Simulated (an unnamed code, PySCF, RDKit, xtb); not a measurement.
# C3H10FPSi: ranking a sample of isomers, part 2 of 2

A sample of isomers of C3H10FPSi is drawn. Aim: find which of them has the lowest free energy at 298.15 K, then its properties. The sample is small against all isomers, and the most stable one of this formula need not be in it.

xtb, the unnamed code and PySCF; isolated molecules. Earlier steps stand in the parts before.

### Step 12. Putting it together

Energies in kcal/mol from c477b; G adds the thermal terms to the CCSD(T)/def2-SVP + MP2/def2-TZVPP - MP2/def2-SVP energy. The columns left of the relaxed level are at the tight-binding geometries.

```csv
label,SMILES,spin,GFN2-xTB,HF/STO-3G,r2SCAN-D4/def2-SVP,PBE-D3(BJ)/def2-SVP,HF/def2-SVP,MP2/def2-SVP,CCSD(T)/def2-SVP + MP2/def2-TZVPP - MP2/def2-SVP,G,share at equilibrium,T1
c477b,CC(C)[Si@H](F)P,singlet,0.0,0.0,0.0,0.0,0.0,0.0,0.0,0.0,100.0 %,0.010
c823d,C[C@H](CF)[SiH2]P,singlet,37.9,19.6,43.6,42.4,44.3,47.2,49.5,48.0,< 0.1 %,0.010
```

Lowest found: c477b, `CC(C)[Si@H](F)P`, a singlet. Bond lengths: C1–C2 1.538 Å, C2–C3 1.536 Å, C2–Si6 1.895 Å, F4–Si6 1.650 Å, P5–Si6 2.276 Å, C1–H7 1.108 Å, C1–H8 1.111 Å, C1–H9 1.111 Å, C2–H10 1.115 Å, C3–H11 1.111 Å, C3–H12 1.109 Å, C3–H13 1.111 Å, Si6–H14 1.507 Å, P5–H15 1.443 Å, P5–H16 1.443 Å. Some angles: C1–C2–C3 112.4°, C1–C2–Si6 109.9°, C3–C2–Si6 111.5°, C2–Si6–F4 107.2°, C2–Si6–P5 116.0°, F4–Si6–P5 107.3°, C1–C2–H10 108.6°, C3–C2–H10 108.8°, Si6–C2–H10 105.3°, C2–C1–H7 111.7°.

```xyz
16

C    -0.8244    2.0961   -1.1011
C     0.3757    1.1580   -0.8888
C     0.3323   -0.0659   -1.8158
F     0.4840    2.0322    1.8294
P     2.3290   -0.5440    1.5271
Si    0.4824    0.6466    0.9331
H    -0.7785    2.9792   -0.4332
H    -0.8627    2.4617   -2.1495
H    -1.7835    1.5724   -0.9008
H     1.3128    1.7269   -1.0902
H    -0.5598   -0.6965   -1.6133
H     1.2292   -0.7086   -1.7039
H     0.2751    0.2452   -2.8805
H    -0.7332   -0.1502    1.3308
H     3.1535    0.0897    0.5270
H     1.9499   -1.6145    0.6369
```

### Step 13. Density, orbitals and dipole (PBE0/def2-SVPD)

Contents of input.yaml:

```yaml
crystal:
  periodic: [false, false, false]
  atoms:
    - {symbol: C, position_ang: [-0.824437, 2.096068, -1.101131]}
    - {symbol: C, position_ang: [0.375699, 1.157993, -0.888820]}
    - {symbol: C, position_ang: [0.332269, -0.065888, -1.815770]}
    - {symbol: F, position_ang: [0.483993, 2.032163, 1.829385]}
    - {symbol: P, position_ang: [2.328989, -0.543950, 1.527138]}
    - {symbol: Si, position_ang: [0.482369, 0.646575, 0.933076]}
    - {symbol: H, position_ang: [-0.778537, 2.979189, -0.433187]}
    - {symbol: H, position_ang: [-0.862707, 2.461721, -2.149521]}
    - {symbol: H, position_ang: [-1.783537, 1.572412, -0.900823]}
    - {symbol: H, position_ang: [1.312754, 1.726898, -1.090177]}
    - {symbol: H, position_ang: [-0.559807, -0.696524, -1.613257]}
    - {symbol: H, position_ang: [1.229221, -0.708596, -1.703937]}
    - {symbol: H, position_ang: [0.275129, 0.245215, -2.880479]}
    - {symbol: H, position_ang: [-0.733187, -0.150206, 1.330754]}
    - {symbol: H, position_ang: [3.153503, 0.089709, 0.526986]}
    - {symbol: H, position_ang: [1.949928, -1.614531, 0.636855]}
basis:
  gaussian: {orbitals: def2-SVPD}
hamiltonian: {xc: {name: PBE0}}
output: {forces: true, orbitals: {seedname: orbitals}}
```

Started as:

```bash
$ dft run input.yaml --threads 4 --pin off --max-ram 7830MiB --events-out events.jsonl --progress --plain --runs-dir runs
```

Output, cut to the lines that bear on the results:

```text
Warning: RAYON_NUM_THREADS=4 ignored (pool sized by the plan → 4); use --threads N
Functional definition: PBE0
  name "PBE0"
[...]
1822 factors; their error is unknown
[...]
mean field -23136.74405679 eV, -850.2596614385 hartree, gradient 1.6e-5 eV, S^2 0.000000; 0 other end points of the search recorded, 0 dependent functions left out
[...]
reference -23136.74409858 eV, -850.2596629743 hartree; 33, 33 occupied and 178, 178 virtual orbitals, 1822 factors
[...]
Atom 11 at     1.229221    -0.708596    -1.703937 Å, force    -0.253687     0.195823    -0.037903 eV/Å
Atom 12 at     0.275129     0.245215    -2.880479 Å, force     0.018204    -0.067960     0.316957 eV/Å
Atom 13 at    -0.733187    -0.150206     1.330754 Å, force     0.156691     0.145794    -0.009816 eV/Å
Atom 14 at     3.153503     0.089709     0.526986 Å, force    -0.105022    -0.110951     0.200652 eV/Å
Atom 15 at     1.949928    -1.614531     0.636855 Å, force     0.065495     0.157213     0.181963 eV/Å
Dipole moment:    -0.030209    -0.171944    -0.478117 e Å
```

Run time: 6.6 s. Hardware: 4 threads of Arm Neoverse V1, shared host; peak memory 0.71 GiB.

### Step 14. Electronic excitations (TD-PBE0/def2-SVPD)

An in-house driver calls PySCF's response routines at TD-PBE0/def2-SVPD; it has no typed input.

Output:

```text
coarse grid: 13792 points
cycle   1  E = -850.0935651512  dE =  7.357e-02  |g| = 5.544e-01  |ddm| = 4.907e+00
cycle   2  E = -850.0266942236  dE =  6.687e-02  |g| = 8.470e-01  |ddm| = 1.498e+00
cycle   3  E = -850.1573916126  dE = -1.307e-01  |g| = 7.401e-02  |ddm| = 8.079e-01
cycle   4  E = -850.1584222500  dE = -1.031e-03  |g| = 2.986e-02  |ddm| = 1.281e-01
cycle   5  E = -850.1586301242  dE = -2.079e-04  |g| = 6.239e-03  |ddm| = 4.240e-02
cycle   6  E = -850.1586403553  dE = -1.023e-05  |g| = 1.900e-03  |ddm| = 1.400e-02
cycle   7  E = -850.1586413789  dE = -1.024e-06  |g| = 3.611e-04  |ddm| = 3.677e-03
final grid: 122800 points
cycle   8  E = -850.2597972868  dE = -2.858e-05  |g| = 6.505e-03  |ddm| = 1.001e-01
cycle   9  E = -850.2597900428  dE =  7.244e-06  |g| = 8.285e-03  |ddm| = 2.070e-02
cycle  10  E = -850.2598091585  dE = -1.912e-05  |g| = 5.958e-04  |ddm| = 1.135e-02
cycle  11  E = -850.2598092386  dE = -8.006e-08  |g| = 1.805e-04  |ddm| = 9.900e-04
cycle  12  E = -850.2598092445  dE = -5.986e-09  |g| = 6.211e-05  |ddm| = 2.962e-04
cycle  13  E = -850.2598092452  dE = -6.646e-10  |g| = 1.989e-05  |ddm| = 9.044e-05
converged SCF energy = -850.2598092452

Static polarisability (au): isotropic 92.765, principal 79.327 86.761 112.209

Singlet excitations
state   eV       nm        f      main configurations
  1   6.2419    198.6   0.01128   H->L 0.85, H->L+1 0.11
  2   6.6737    185.8   0.01481   H->L+1 0.79, H->L 0.09
  3   6.8090    182.1   0.01889   H->L+2 0.91
  4   7.1750    172.8   0.25382   H->L+3 0.75, H-1->L 0.12
  5   7.4187    167.1   0.08739   H-1->L 0.76, H->L+3 0.09
  6   7.5666    163.9   0.00952   H->L+4 0.77, H-1->L+2 0.14
  7   7.8255    158.4   0.01028   H-1->L+2 0.47, H-1->L+1 0.28
  8   7.8510    157.9   0.02473   H-2->L 0.68

Triplet excitations (Tamm-Dancoff, eV): 5.5691 5.6443 6.3151
```

The roots found:

```csv
excited state,energy (eV),strength
1,6.242,0.0113
2,6.674,0.0148
3,6.809,0.0189
4,7.175,0.2538
5,7.419,0.0874
6,7.567,0.0095
7,7.825,0.0103
8,7.851,0.0247
```

### Step 15. NMR shieldings (GIAO PBE0/pcSseg-1)

An in-house driver calls PySCF's response routines at GIAO PBE0/pcSseg-1; it has no typed input.

Output:

```text
coarse grid: 13792 points
cycle   1  E = -850.4387145980  dE =  1.197e-01  |g| = 6.049e-01  |ddm| = 3.357e+00
cycle   2  E = -850.3700467662  dE =  6.867e-02  |g| = 9.115e-01  |ddm| = 1.213e+00
cycle   3  E = -850.5093147621  dE = -1.393e-01  |g| = 7.382e-02  |ddm| = 7.525e-01
cycle   4  E = -850.5102854468  dE = -9.707e-04  |g| = 3.157e-02  |ddm| = 8.526e-02
cycle   5  E = -850.5104985953  dE = -2.131e-04  |g| = 5.831e-03  |ddm| = 2.927e-02
cycle   6  E = -850.5105067833  dE = -8.188e-06  |g| = 2.460e-03  |ddm| = 9.783e-03
final grid: 122800 points
cycle   7  E = -850.5507711574  dE = -2.269e-05  |g| = 8.600e-03  |ddm| = 2.720e-02
cycle   8  E = -850.5507559034  dE =  1.525e-05  |g| = 1.145e-02  |ddm| = 2.096e-02
cycle   9  E = -850.5507914012  dE = -3.550e-05  |g| = 6.775e-04  |ddm| = 1.194e-02
cycle  10  E = -850.5507914846  dE = -8.341e-08  |g| = 2.241e-04  |ddm| = 7.191e-04
cycle  11  E = -850.5507914921  dE = -7.536e-09  |g| = 6.558e-05  |ddm| = 1.876e-04
cycle  12  E = -850.5507914928  dE = -6.739e-10  |g| = 1.708e-05  |ddm| = 6.217e-05
converged SCF energy = -850.5507914928

GIAO shielding tensors (ppm)
atom      isotropic    diamagn.    paramagn.     s11        s22        s33       span
  0 C      164.351     246.327     -81.976    154.207    155.066    183.782     29.576
  1 C      159.384     254.071     -94.687    152.554    159.552    166.048     13.494
  2 C      166.347     249.379     -83.032    152.202    162.742    184.095     31.893
  3 F      377.377     469.108     -91.732    359.470    371.178    401.482     42.011
  4 P      583.430     967.482    -384.052    524.955    582.703    642.632    117.677
  5 Si     306.298     879.013    -572.716    241.370    310.833    366.690    125.320
  6 H       29.357      28.615       0.741     24.029     28.324     35.717     11.689
  7 H       29.776      28.246       1.530     25.262     27.278     36.788     11.526
  8 H       30.234      29.922       0.312     26.632     27.928     36.143      9.510
  9 H       30.101      32.101      -2.000     26.842     28.704     34.758      7.917
 10 H       30.458      31.712      -1.254     27.034     28.117     36.224      9.190
 11 H       30.068      31.680      -1.611     24.598     29.752     35.855     11.257
 12 H       29.932      29.756       0.176     25.775     27.307     36.713     10.938
 13 H       25.932      30.285      -4.353     23.896     24.093     29.808      5.912
 14 H       29.361      30.207      -0.846     25.035     27.293     35.755     10.720
 15 H       29.614      31.046      -1.432     24.946     27.849     36.048     11.102
```

Isotropic shieldings, averaged over atoms that the bond graph makes equivalent (absolute, not shifts):

```csv
atoms,shielding (ppm)
"C1, C3",165.3
C2,159.4
F4,377.4
P5,583.4
Si6,306.3
"H7, H8, H9, H11, H12, H13",29.97
H10,30.10
H14,25.93
"H15, H16",29.49
```

### Step 16. The cation at the same geometry (PBE0/def2-SVPD)

Contents of input.yaml:

```yaml
crystal:
  periodic: [false, false, false]
  atoms:
    - symbol: C
      position_ang: [-0.824437, 2.096068, -1.101131]
    - symbol: C
      position_ang: [0.375699, 1.157993, -0.888820]
    - symbol: C
      position_ang: [0.332269, -0.065888, -1.815770]
    - symbol: F
      position_ang: [0.483993, 2.032163, 1.829385]
    - symbol: P
      position_ang: [2.328989, -0.543950, 1.527138]
    - symbol: Si
      position_ang: [0.482369, 0.646575, 0.933076]
    - symbol: H
      position_ang: [-0.778537, 2.979189, -0.433187]
    - symbol: H
      position_ang: [-0.862707, 2.461721, -2.149521]
    - symbol: H
      position_ang: [-1.783537, 1.572412, -0.900823]
    - symbol: H
      position_ang: [1.312754, 1.726898, -1.090177]
    - symbol: H
      position_ang: [-0.559807, -0.696524, -1.613257]
    - symbol: H
      position_ang: [1.229221, -0.708596, -1.703937]
    - symbol: H
      position_ang: [0.275129, 0.245215, -2.880479]
    - symbol: H
      position_ang: [-0.733187, -0.150206, 1.330754]
    - symbol: H
      position_ang: [3.153503, 0.089709, 0.526986]
    - symbol: H
      position_ang: [1.949928, -1.614531, 0.636855]
basis:
  gaussian: {orbitals: def2-SVPD}
total_charge: 1
hamiltonian: {xc: {name: PBE0}}
magnetization: {spin_polarized: true, initial_magnetization: 1}
```

Started as:

```bash
$ dft run input.yaml --threads 4 --pin off --max-ram 7830MiB --events-out events.jsonl --progress --plain --runs-dir runs
```

Output, cut to the lines that bear on the results:

```text
Warning: RAYON_NUM_THREADS=4 ignored (pool sized by the plan → 4); use --threads N
Functional definition: PBE0
  name "PBE0"
[...]
1822 factors; their error is unknown
[...]
mean field -23127.34863350 eV, -849.9143860013 hartree, gradient 2.8e-5 eV, S^2 0.761782; 2 other end points of the search recorded, 0 dependent functions left out
reference -23127.34867302 eV, -849.9143874536 hartree; 33, 32 occupied and 178, 179 virtual orbitals, 1822 factors
Total energy: -23127.34867302 eV, -849.9143874536 hartree
```

It took 12 s on 4 threads of Arm Neoverse V1, shared host; peak memory 0.89 GiB.

Difference from the parent: 9.40 eV.

### Step 17. The anion at the same geometry (PBE0/def2-SVPD)

input.yaml, as its differences from that of step 16:

```diff
@@ -36,5 +36,11 @@
 basis:
-  gaussian: {orbitals: def2-SVPD}
-total_charge: 1
-hamiltonian: {xc: {name: PBE0}}
-magnetization: {spin_polarized: true, initial_magnetization: 1}
+  gaussian:
+    orbitals: def2-SVPD
+scf:
+  lower_state_search: off
+total_charge: -1
+magnetization:
+  spin_polarized: true
+  initial_magnetization: 1
+hamiltonian:
+  xc: {name: PBE0}
```

Started as:

```bash
$ dft run input.yaml --threads 4 --pin off --max-ram 7830MiB --events-out events.jsonl --progress --plain --runs-dir runs
```

Output, cut to the lines that bear on the results:

```text
Warning: RAYON_NUM_THREADS=4 ignored (pool sized by the plan → 4); use --threads N
Functional definition: PBE0
  name "PBE0"
[...]
1822 factors; their error is unknown
[...]
mean field -23135.34524892 eV, -850.2082561976 hartree, gradient 7.5e-6 eV, S^2 0.751671; 0 other end points of the search recorded, 0 dependent functions left out
reference -23135.34529434 eV, -850.2082578665 hartree; 34, 33 occupied and 177, 178 virtual orbitals, 1822 factors
Total energy: -23135.34529434 eV, -850.2082578665 hartree
Checks for a lower state left out: stability, starts, cluster_reference, orbital_swaps, neighbouring_geometries, increment
```

Run time: 9.6 s. Hardware: 4 threads of Arm Neoverse V1, shared host; peak memory 0.8 GiB.

Parent less the species with the added electron: -1.40 eV. The extra electron isn't bound at this geometry, so the number measures the basis, not the molecule.

### Step 18. The triplet at the same geometry (PBE0/def2-SVPD)

Contents of input.yaml:

```yaml
crystal:
  periodic: [false, false, false]
  atoms:
    - {symbol: C, position_ang: [-0.824437, 2.096068, -1.101131]}
    - {symbol: C, position_ang: [0.375699, 1.157993, -0.888820]}
    - {symbol: C, position_ang: [0.332269, -0.065888, -1.815770]}
    - {symbol: F, position_ang: [0.483993, 2.032163, 1.829385]}
    - {symbol: P, position_ang: [2.328989, -0.543950, 1.527138]}
    - {symbol: Si, position_ang: [0.482369, 0.646575, 0.933076]}
    - {symbol: H, position_ang: [-0.778537, 2.979189, -0.433187]}
    - {symbol: H, position_ang: [-0.862707, 2.461721, -2.149521]}
    - {symbol: H, position_ang: [-1.783537, 1.572412, -0.900823]}
    - {symbol: H, position_ang: [1.312754, 1.726898, -1.090177]}
    - {symbol: H, position_ang: [-0.559807, -0.696524, -1.613257]}
    - {symbol: H, position_ang: [1.229221, -0.708596, -1.703937]}
    - {symbol: H, position_ang: [0.275129, 0.245215, -2.880479]}
    - {symbol: H, position_ang: [-0.733187, -0.150206, 1.330754]}
    - {symbol: H, position_ang: [3.153503, 0.089709, 0.526986]}
    - {symbol: H, position_ang: [1.949928, -1.614531, 0.636855]}
basis:
  gaussian: {orbitals: def2-SVPD}
magnetization: {spin_polarized: true, initial_magnetization: 2}
hamiltonian: {xc: {name: PBE0}}
```

Started as:

```bash
$ dft run input.yaml --threads 4 --pin off --max-ram 7830MiB --events-out events.jsonl --progress --plain --runs-dir runs
```

Output, cut to the lines that bear on the results:

```text
Warning: RAYON_NUM_THREADS=4 ignored (pool sized by the plan → 4); use --threads N
Functional definition: PBE0
  name "PBE0"
[...]
1822 factors; their error is unknown
[...]
mean field -23131.13734374 eV, -850.0536185344 hartree, gradient 7.0e-6 eV, S^2 2.006210; 14 other end points of the search recorded, 0 dependent functions left out
reference -23131.13738613 eV, -850.0536200921 hartree; 34, 32 occupied and 177, 179 virtual orbitals, 1822 factors
Total energy: -23131.13738613 eV, -850.0536200921 hartree
```

Run time: 55 s. Hardware: 4 threads of Arm Neoverse V1, shared host; peak memory 1.3 GiB.

It lies 5.61 eV above the singlet.

### Step 19. Outcome

What follows sums up all 2 parts.

| quantity | value |
| --- | --- |
| lowest structure found | CC(C)[Si@H](F)P, singlet |
| next finalist | C[C@H](CF)[SiH2]P, singlet, 48.0 kcal/mol higher in G |
| share at equilibrium, among the finalists | 100.0 % |
| funnel | 18 starts, 18 minima at GFN2-xTB, 6 screening runs, 3 relaxed, 2 ranked |
| dipole moment (PBE0/def2-SVPD) | 2.44 D |
| HOMO energy (PBE0/def2-SVPD) | -7.55 eV |
| LUMO energy (PBE0/def2-SVPD) | 0.04 eV |
| HOMO–LUMO gap (PBE0/def2-SVPD) | 7.59 eV |
| lowest excitation (TD-PBE0/def2-SVPD) | 6.24 eV (f = 0.011) |
| strongest of the states computed, same level | 7.17 eV (f = 0.254) |
| lowest triplet excitation, same level, Tamm-Dancoff | 5.57 eV |
| vertical ionisation energy | 9.40 eV |
| vertical electron affinity | -1.40 eV (unbound: the value depends on the basis) |
| vertical triplet less singlet | +5.61 eV |

**Reading.** The lowest structure found is `CC(C)[Si@H](F)P`. The margin of 48.0 kcal/mol over the next finalist is beyond the usual error of the last level; it says nothing of structures that weren't ranked. GFN2-xTB, HF/STO-3G, r2SCAN-D4/def2-SVP, PBE-D3(BJ)/def2-SVP, HF/def2-SVP and MP2/def2-SVP already put its bonding pattern lowest among the structures in one piece. Lowest found is not proven lowest: the search is finite, and each finalist counts with one conformer. Only 5 drawn patterns were tried, so whole families of isomers are missing, and the result ranks this sample alone. The lowest isomer need not be the one that is made and kept in a bottle, which depends on barriers.
